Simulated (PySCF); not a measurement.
# C₅H₇BCl₂: runs on many settings

Aim: see how C₅H₇BCl₂ (`ClB(Cl)C=C1CCC1`) answers to the choice of functional, basis, grid and SCF options, and what happens with inputs that are wrong on purpose.

The runs use PySCF 2.14.0, with density-fitted response routines of our own; the level of theory stands in each step. All values are computed, except where a source is named. Atoms count from 0, in the outputs and in this text.

### Step 1. Starting geometry

15 atoms, charge 0, multiplicity 1; geometry from: GFN2-xTB.

Bonds of the start (Å): Cl0–B1 1.73, B1–Cl2 1.73, B1–C3 1.53, C3–C4 1.34, C4–C5 1.50, C5–C6 1.54, C6–C7 1.54, C7–C4 1.50, C3–H8 1.08, C5–H9 1.09, C5–H10 1.09, C6–H11 1.09, C6–H12 1.09, C7–H13 1.09, C7–H14 1.09.

### Step 2. Spin-spin couplings: PBE0/def2-SVPD

The job: settings as JSON, then the geometry in Å.

```
{"job": {"kind": "j", "xc": "PBE0", "basis": "def2-SVPD"}, "charge": 0, "multiplicity": 1}
Cl     4.192610     0.201057     0.623264
B      2.518429     0.613627     0.496384
Cl     2.089311     2.278662     0.658728
C      1.469962    -0.478968     0.248641
C      0.150007    -0.286609     0.131536
C     -0.998111    -1.220790    -0.106492
C     -1.953643    -0.013961    -0.059360
C     -0.746744     0.911367     0.183477
H      1.817630    -1.502524     0.158774
H     -1.141247    -1.959907     0.680702
H     -0.955186    -1.744358    -1.060648
H     -2.483772     0.174603    -0.989591
H     -2.669845    -0.041371     0.758059
H     -0.554077     1.645264    -0.597317
H     -0.739737     1.431896     1.139689
```

With the program's defaults for keys left out, this is: PBE0/def2-SVPD indirect spin-spin coupling, non-relativistic, gas phase.

Command:

```console
> OMP_NUM_THREADS=1 python probes_run.py task.json out
```

This one command runs all jobs of the session in turn.

Output:

```text
coarse grid: 14104 points
cycle   1  E = -1138.8902651368  dE =  1.083e+00  |g| = 3.769e-01  |ddm| = 8.143e+00
cycle   2  E = -1138.8939005187  dE = -3.635e-03  |g| = 3.759e-01  |ddm| = 1.848e+00
cycle   3  E = -1138.9304926345  dE = -3.659e-02  |g| = 3.238e-02  |ddm| = 8.594e-01
cycle   4  E = -1138.9307233839  dE = -2.307e-04  |g| = 1.509e-02  |ddm| = 1.377e-01
cycle   5  E = -1138.9307790744  dE = -5.569e-05  |g| = 4.569e-03  |ddm| = 4.981e-02
cycle   6  E = -1138.9307836338  dE = -4.559e-06  |g| = 1.755e-03  |ddm| = 1.579e-02
final grid: 128344 points
cycle   7  E = -1139.0552446411  dE = -3.042e-05  |g| = 8.892e-03  |ddm| = 2.246e-01
cycle   8  E = -1139.0552206537  dE =  2.399e-05  |g| = 1.299e-02  |ddm| = 5.736e-02
cycle   9  E = -1139.0552651889  dE = -4.454e-05  |g| = 2.126e-03  |ddm| = 3.290e-02
cycle  10  E = -1139.0552663640  dE = -1.175e-06  |g| = 2.461e-04  |ddm| = 4.390e-03
cycle  11  E = -1139.0552663782  dE = -1.419e-08  |g| = 8.725e-05  |ddm| = 8.837e-04
cycle  12  E = -1139.0552663801  dE = -1.874e-09  |g| = 2.632e-05  |ddm| = 3.134e-04
cycle  13  E = -1139.0552663803  dE = -1.905e-10  |g| = 5.930e-06  |ddm| = 8.723e-05
converged SCF energy = -1139.0552663803

Indirect spin-spin couplings (Hz)
  i      j    bonds     total        FC       PSO       DSO        SD
  1 B    3 C    1    168.759   170.212    -1.880     0.376     0.050
  1 B    4 C    2     -0.086    -1.063     0.319     0.067     0.591
  1 B    5 C    3     12.947    12.732     0.174    -0.037     0.079
  1 B    6 C    4     -0.565    -0.569     0.053    -0.042    -0.007
  1 B    7 C    3      6.747     6.725    -0.041     0.054     0.009
  1 B    8 H    2     -0.182     0.021    -0.193     0.021    -0.031
  1 B    9 H    4     -1.347    -1.379     0.175    -0.146     0.003
  1 B   10 H    4     -1.348    -1.381     0.176    -0.146     0.003
  1 B   13 H    4     -0.915    -0.923    -0.134     0.155    -0.013
  1 B   14 H    4     -0.917    -0.925    -0.134     0.154    -0.013
  3 C    4 C    1    164.643   172.845    -8.454     0.253         -
  3 C    5 C    2     -2.831    -2.388    -0.418    -0.025         -
  3 C    6 C    3      9.802     9.898    -0.018    -0.078         -
  3 C    7 C    2     -1.395    -0.967    -0.408    -0.021         -
  3 C    8 H    1    181.645   180.241     0.410     0.994         -
  3 C    9 H    3      6.415     6.543    -0.028    -0.100         -
  3 C   10 H    3      6.420     6.549    -0.028    -0.100         -
  3 C   11 H    4      0.713     0.820     0.213    -0.319         -
  3 C   12 H    4      0.711     0.818     0.212    -0.319         -
  3 C   13 H    3      6.170     6.294    -0.034    -0.090         -
  3 C   14 H    3      6.164     6.289    -0.034    -0.091         -
  4 C    5 C    1     83.011    83.639    -0.886     0.259         -
  4 C    6 C    2    -23.323   -23.133    -0.255     0.065         -
  4 C    7 C    1     83.990    84.714    -0.996     0.272         -
  4 C    8 H    2    -12.415   -10.537    -1.702    -0.176         -
  4 C    9 H    2    -14.550   -14.681     0.194    -0.064         -
  4 C   10 H    2    -14.561   -14.692     0.194    -0.064         -
  4 C   11 H    3      4.326     4.618    -0.000    -0.292         -
  4 C   12 H    3      4.308     4.600    -0.000    -0.292         -
  4 C   13 H    2    -14.723   -14.885     0.170    -0.008         -
  4 C   14 H    2    -14.707   -14.868     0.171    -0.009         -
  5 C    6 C    1     67.578    66.420     0.949     0.210         -
  5 C    7 C    2    -10.512   -10.347    -0.199     0.035         -
  5 C    8 H    3     10.850    10.904    -0.122     0.068         -
  5 C    9 H    1    171.720   170.164     0.651     0.905         -
  5 C   10 H    1    171.670   170.113     0.651     0.905         -
  5 C   11 H    2     -7.191    -7.366     0.365    -0.190         -
  5 C   12 H    2     -7.194    -7.369     0.365    -0.190         -
  5 C   13 H    3      5.001     5.184     0.167    -0.350         -
  5 C   14 H    3      5.024     5.208     0.167    -0.351         -
  6 C    7 C    1     67.250    66.130     0.904     0.217         -
  6 C    8 H    4     -0.917    -0.847     0.228    -0.298         -
  6 C    9 H    2     -7.058    -7.248     0.397    -0.207         -
  6 C   10 H    2     -7.067    -7.258     0.397    -0.207         -
  6 C   11 H    1    174.288   172.809     0.631     0.848         -
  6 C   12 H    1    174.277   172.798     0.631     0.849         -
  6 C   13 H    2     -6.486    -6.678     0.364    -0.172         -
  6 C   14 H    2     -6.480    -6.672     0.364    -0.172         -
  7 C    8 H    3     12.895    13.143     0.153    -0.400         -
  7 C    9 H    3      4.684     4.878     0.166    -0.360         -
  7 C   10 H    3      4.687     4.881     0.165    -0.359         -
  7 C   11 H    2     -6.971    -7.152     0.346    -0.166         -
  7 C   12 H    2     -6.970    -7.150     0.346    -0.166         -
  7 C   13 H    1    172.983   171.412     0.560     1.010         -
  7 C   14 H    1    173.046   171.476     0.559     1.011         -
  8 H    9 H    4     -2.307    -2.474    -0.193     0.360         -
  8 H   10 H    4     -2.312    -2.479    -0.193     0.361         -
  8 H   11 H    5     -0.178     0.092     0.872    -1.142         -
  8 H   12 H    5     -0.178     0.092     0.872    -1.142         -
  8 H   13 H    4     -3.328    -2.923     1.039    -1.445         -
  8 H   14 H    4     -3.330    -2.924     1.040    -1.446         -
  9 H   10 H    2    -19.816   -19.475     1.894    -2.236         -
  9 H   11 H    3      3.738     4.357     1.633    -2.253         -
  9 H   12 H    3      7.320     7.176     0.067     0.077         -
  9 H   13 H    4     -5.950    -5.314     1.595    -2.231         -
  9 H   14 H    4     -0.231     0.024     0.734    -0.989         -
 10 H   11 H    3      7.320     7.176     0.067     0.077         -
 10 H   12 H    3      3.744     4.364     1.634    -2.254         -
 10 H   13 H    4     -0.239     0.016     0.732    -0.986         -
 10 H   14 H    4     -5.952    -5.315     1.594    -2.231         -
 11 H   12 H    2    -13.352   -12.920     1.999    -2.431         -
 11 H   13 H    3      7.468     7.258     0.014     0.195         -
 11 H   14 H    3      3.865     4.420     1.585    -2.141         -
 12 H   13 H    3      3.876     4.432     1.587    -2.143         -
 12 H   14 H    3      7.469     7.260     0.015     0.195         -
 13 H   14 H    2    -19.991   -19.899     1.695    -1.786         -
```

Wall time 54 s (1 thread of Arm Neoverse V2, shared host); peak memory 0.96 GiB.

The basis is not made for couplings: without tight functions at the nuclei these values are rough.

Couplings of 1 Hz or more over one to four bonds, nine at most for each number, with means over like pairs (isotopes 11B, 13C, 1H):

```tsv
pair	bonds	J (Hz)	Fermi contact (Hz)	dihedral (°)
C3–H8	1	181.6	180.2	–
C6–H11	1	174.3	172.8	–
C7–H13	1	173.0	171.4	–
C5–H9	1	171.7	170.1	–
B1–C3	1	168.8	170.2	–
C3–C4	1	164.6	172.8	–
C4–C7	1	84.0	84.7	–
C4–C5	1	83.0	83.6	–
C5–C6	1	67.6	66.4	–
C4–C6	2	-23.3	-23.1	–
H13–H14	2	-20.0	-19.9	–
H9–H10	2	-19.8	-19.5	–
C4–H13	2	-14.7	-14.9	–
C4–H9	2	-14.6	-14.7	–
H11–H12	2	-13.4	-12.9	–
C4–H8	2	-12.4	-10.5	–
C5–C7	2	-10.5	-10.3	–
C5–H11	2	-7.2	-7.4	–
B1–C5	3	12.9	12.7	-180
C7–H8	3	12.9	13.1	-180
C5–H8	3	10.8	10.9	0
C3–C6	3	9.8	9.9	–
H11–H13	3	7.5	7.3	0
H9–H12	3	7.3	7.2	0
B1–C7	3	6.7	6.7	0
C3–H9	3	6.4	6.5	63
C3–H13	3	6.2	6.3	62
H9–H13	4	-6.0	-5.3	–
H8–H13	4	-3.3	-2.9	–
H8–H9	4	-2.3	-2.5	–
B1–H9	4	-1.3	-1.4	–
```

The spin-dipole term was solved for some atoms only; pairs without it lack that part.

The response was solved for the nuclei of B, C, H alone, so couplings that need other nuclei can be missing.

Quadrupole couplings from the field gradients of the same density:

```tsv
atom	isotope	eQq/h (MHz)	η
Cl0	35Cl	-34.6	0.64
Cl2	35Cl	-34.6	0.60
B1	11B	2.765	0.86
```

### Step 3. Ultraviolet spectrum: wB97X-D/pcseg-1

The job, as its differences from that of step 2:

```diff
@@ -1,2 +1,2 @@
-{"job": {"kind": "j", "xc": "PBE0", "basis": "def2-SVPD"}, "charge": 0, "multiplicity": 1}
+{"job": {"kind": "uv", "xc": "wB97X-D", "basis": "pcseg-1", "nstates": 6, "ntriplets": 2, "tda": false}, "charge": 0, "multiplicity": 1}
 Cl     4.192610     0.201057     0.623264
```

Level: TDDFT wB97X-D/pcseg-1, vertical, gas phase, core orbitals frozen in the response.

Output:

```text
coarse grid: 14104 points
cycle   1  E = -1139.7783404664  dE =  1.502e+00  |g| = 3.709e-01  |ddm| = 4.059e+00
cycle   2  E = -1139.8051656041  dE = -2.683e-02  |g| = 2.727e-01  |ddm| = 7.297e-01
cycle   3  E = -1139.8242818874  dE = -1.912e-02  |g| = 2.964e-02  |ddm| = 3.218e-01
cycle   4  E = -1139.8246129032  dE = -3.310e-04  |g| = 1.412e-02  |ddm| = 6.389e-02
cycle   5  E = -1139.8246721960  dE = -5.929e-05  |g| = 3.785e-03  |ddm| = 2.374e-02
cycle   6  E = -1139.8246761281  dE = -3.932e-06  |g| = 1.305e-03  |ddm| = 6.125e-03
final grid: 128344 points
cycle   7  E = -1139.8853092948  dE = -1.014e-04  |g| = 5.191e-03  |ddm| = 4.258e-02
cycle   8  E = -1139.8853142929  dE = -4.998e-06  |g| = 3.575e-03  |ddm| = 1.416e-02
cycle   9  E = -1139.8853175396  dE = -3.247e-06  |g| = 7.928e-04  |ddm| = 4.936e-03
cycle  10  E = -1139.8853177022  dE = -1.625e-07  |g| = 3.527e-04  |ddm| = 1.303e-03
cycle  11  E = -1139.8853177420  dE = -3.984e-08  |g| = 9.600e-05  |ddm| = 5.874e-04
cycle  12  E = -1139.8853177453  dE = -3.313e-09  |g| = 2.149e-05  |ddm| = 1.523e-04
cycle  13  E = -1139.8853177458  dE = -5.202e-10  |g| = 6.879e-06  |ddm| = 8.566e-05
converged SCF energy = -1139.8853177458

Static polarisability (au): isotropic 87.212, principal 55.446 83.340 122.851

Singlet excitations
state   eV       nm        f      main configurations
  1   5.4456    227.7   0.46702   H->L 0.98
  2   5.6003    221.4   0.00002   H-1->L 0.88
  3   5.9845    207.2   0.00001   H-2->L 0.88
  4   6.5250    190.0   0.00010   H-4->L 0.86
  5   6.9765    177.7   0.10800   H-3->L 0.96
  6   7.0927    174.8   0.00015   H-5->L 0.81

Triplet excitations (Tamm-Dancoff, eV): 3.5866 5.2521
```

Wall time 20 s (1 thread of Arm Neoverse V2, shared host); peak memory 0.73 GiB.

The orbitals next to the gap, with their largest atomic shares:

```tsv
orbital	eV	atoms
HOMO−3	-11.22	Cl2 50 %, Cl0 49 %
HOMO−2	-10.76	Cl0 70 %, Cl2 14 %, C3 5 %
HOMO−1	-10.57	Cl2 44 %, C3 9 %, C7 8 %
HOMO	-9.54	C3 44 %, C4 24 %, Cl0 5 %
LUMO	-0.14	B1 37 %, C4 31 %, C3 9 %
LUMO+1	2.95	B1 26 %, C3 19 %, C4 7 %
LUMO+2	3.10	H9 12 %, H10 12 %, H12 12 %
```

With each of the 6 states as a Gaussian band of 0.4 eV half-width at 1/e, the curve within the window shown has maxima at 228 nm (ε 19,000), 178 nm (ε 4,400) L/(mol cm). Beyond the last state computed it falls off for lack of states. The curve at chosen wavelengths:

```tsv
nm	ε (L/mol/cm)
168	1485
172	3020
175	4003
179	4339
182	3781
186	2496
189	1569
193	740
196	472
200	611
203	1182
207	2822
210	4857
214	8571
217	11766
221	15723
224	17840
228	18910
231	18314
235	16011
238	13592
242	10124
245	7703
249	5023
252	3490
256	2038
```

Ground-state properties from the same run:

```tsv
property	computed
dipole moment (D)	3.29
polarisability (Å³)	12.92
HOMO–LUMO gap (eV)	9.40
−ε(HOMO) (eV)	9.54
```

### Step 4. Shielding tensors: PW91/aug-cc-pVDZ

The job: settings as JSON, then the geometry in Å.

```
{"job": {"kind": "nmr", "xc": "PW91", "basis": "aug-cc-pVDZ", "pop": false, "scf": {"max_cycle": 98}}, "charge": 0, "multiplicity": 2}
Cl     4.066832     0.195025     0.604566
B      2.442876     0.595218     0.481492
Cl     2.026632     2.210302     0.638966
C      1.425863    -0.464599     0.241182
C      0.145507    -0.278011     0.127590
C     -0.968168    -1.184166    -0.103297
C     -1.895034    -0.013542    -0.057579
C     -0.724342     0.884026     0.177973
H      1.763101    -1.457448     0.154011
H     -1.107010    -1.901110     0.660281
H     -0.926530    -1.692027    -1.028829
H     -2.409259     0.169365    -0.959903
H     -2.589750    -0.040130     0.735317
H     -0.537455     1.595906    -0.579397
H     -0.717545     1.388939     1.105498
```

Method: PW91/aug-cc-pVDZ.

Output:

```text
RuntimeError: Electron number 76 and spin 1 are not consistent
Note mol.spin = 2S = Nalpha - Nbeta, not 2S+1
```

Run time: 0.02 s. Hardware: 1 thread of Arm Neoverse V2, shared host.

Why it failed: Charge and multiplicity don't fit the number of electrons: an even count needs an odd multiplicity, and the reverse. Besides, the coordinates were scaled in this input. The remedy is to mend the charge or the multiplicity, and undo the other change.

### Step 5. Nuclear shieldings: B3LYP/aug-cc-pVDZ

The job: settings as JSON, then the geometry in Å.

```
{"job": {"kind": "nmr", "xc": "B3LYP", "basis": "aug-cc-pVDZ", "pop": true, "scf": {"conv": 1e-08}}, "charge": 0, "multiplicity": 1}
Cl     4.192610     0.201057     0.623264
B      2.518429     0.613627     0.496384
Cl     2.089311     2.278662     0.658728
C      1.469962    -0.478968     0.248641
C      0.150007    -0.286609     0.131536
C     -0.998111    -1.220790    -0.106492
C     -1.953643    -0.013961    -0.059360
C     -0.746744     0.911367     0.183477
H      1.817630    -1.502524     0.158774
H     -1.141247    -1.959907     0.680702
H     -0.955186    -1.744358    -1.060648
H     -2.483772     0.174603    -0.989591
H     -2.669845    -0.041371     0.758059
H     -0.554077     1.645264    -0.597317
H     -0.739737     1.431896     1.139689
```

With the program's defaults for keys left out, this is: GIAO B3LYP/aug-cc-pVDZ NMR shielding, non-relativistic, gas phase.

Output:

```text
final grid: 128344 points
cycle   1  E = -1140.0545311775  dE =  1.136e+00  |g| = 4.435e-01  |ddm| = 1.729e+01
cycle   2  E = -1140.0475804177  dE =  6.951e-03  |g| = 4.804e-01  |ddm| = 4.521e+00
cycle   3  E = -1140.1091616654  dE = -6.158e-02  |g| = 4.383e-02  |ddm| = 1.924e+00
cycle   4  E = -1140.1095284303  dE = -3.668e-04  |g| = 2.586e-02  |ddm| = 1.914e-01
cycle   5  E = -1140.1096775968  dE = -1.492e-04  |g| = 1.264e-02  |ddm| = 9.027e-02
cycle   6  E = -1140.1097184630  dE = -4.087e-05  |g| = 1.805e-03  |ddm| = 3.627e-02
cycle   7  E = -1140.1097192478  dE = -7.848e-07  |g| = 5.114e-04  |ddm| = 7.699e-03
cycle   8  E = -1140.1097193129  dE = -6.501e-08  |g| = 1.103e-04  |ddm| = 1.924e-03
cycle   9  E = -1140.1097193159  dE = -3.080e-09  |g| = 3.227e-05  |ddm| = 4.305e-04
converged SCF energy = -1140.1097193159

GIAO shielding tensors (ppm)
atom      isotropic    diamagn.    paramagn.     s11        s22        s33       span
  0 Cl     733.174    1141.400    -408.227    512.419    815.031    872.071    359.652
  1 B       58.550     207.049    -148.499     31.719     50.617     93.314     61.595
  2 Cl     744.564    1145.718    -401.154    534.135    768.740    930.816    396.682
  3 C       70.449     226.306    -155.858    -24.265     76.792    158.819    183.085
  4 C        7.693     165.744    -158.051    -92.051    -29.980    145.109    237.160
  5 C      158.348     238.431     -80.083    142.026    155.262    177.755     35.729
  6 C      175.624     220.363     -44.739    166.498    168.888    191.485     24.987
  7 C      156.146     235.422     -79.276    146.237    152.554    169.646     23.409
  8 H       25.738      34.935      -9.197     22.212     24.430     30.570      8.358
  9 H       28.824      34.344      -5.520     25.391     28.076     33.006      7.615
 10 H       28.824      34.780      -5.957     25.391     28.077     33.003      7.612
 11 H       29.715      33.624      -3.910     26.793     27.717     34.634      7.842
 12 H       29.715      33.664      -3.949     26.793     27.719     34.632      7.839
 13 H       28.522      35.022      -6.501     23.833     29.882     31.849      8.016
 14 H       28.517      34.718      -6.201     23.821     29.874     31.856      8.034
```

Run time: 39 s. Hardware: 1 thread of Arm Neoverse V2, shared host; peak memory 1.1 GiB.

The references, computed at this level on geometries of the same kind, shield at (ppm): 1H TMS 32.00, 13C TMS 193.6. Their shielding less the atom's gives the shift. The references are single molecules in the gas phase. Atoms listed in one row are averaged.

```tsv
atoms	environment	σ (ppm)	δ (ppm)
C4	fully substituted alkene carbon	7.7	185.9
C3	alkene CH	70.4	123.2
C7	allylic sp3 CH2	156.1	37.5
C5	allylic sp3 CH2	158.3	35.3
C6	sp3 CH2 in a ring	175.6	18.0
H8	hydrogen on an alkene CH	25.74	6.26
H13, H14	hydrogen on an allylic sp3 CH2	28.52	3.48
H9, H10	hydrogen on an allylic sp3 CH2	28.82	3.18
H11, H12	hydrogen on an sp3 CH2 in a ring	29.71	2.29
Cl0, Cl2	chlorine bonded to B	739	–
B1	boron bonded to C, 2 Cl	58.5	–
```

Charges from the same density, by scheme (e):

```tsv
atoms	IAO	Hirshfeld	ESP fit
Cl0, Cl2	-0.07	-0.06	-0.14
B1	0.13	0.14	0.27
C3	-0.34	-0.16	-0.46
C4	0.11	0.04	0.31
C5	-0.28	-0.07	-0.10
C6	-0.26	-0.07	-0.20
C7	-0.28	-0.08	-0.08
```

Mulliken charges and Mayer bond orders break down with diffuse functions, so they are left out here.

With diffuse functions Mulliken charges and Mayer bond orders lose their meaning; the other schemes are steadier.

Ring of atoms C4, C5, C6, C7: NICS(0) 7.5, NICS(1) 0.7, NICS(1)zz 4.4 ppm (means of both faces). The ring holds saturated atoms, so no π current runs round it: these values come from its σ bonds, any local π bonds and neighbouring rings, and say nothing of aromaticity.

[end of part 1 of 2]
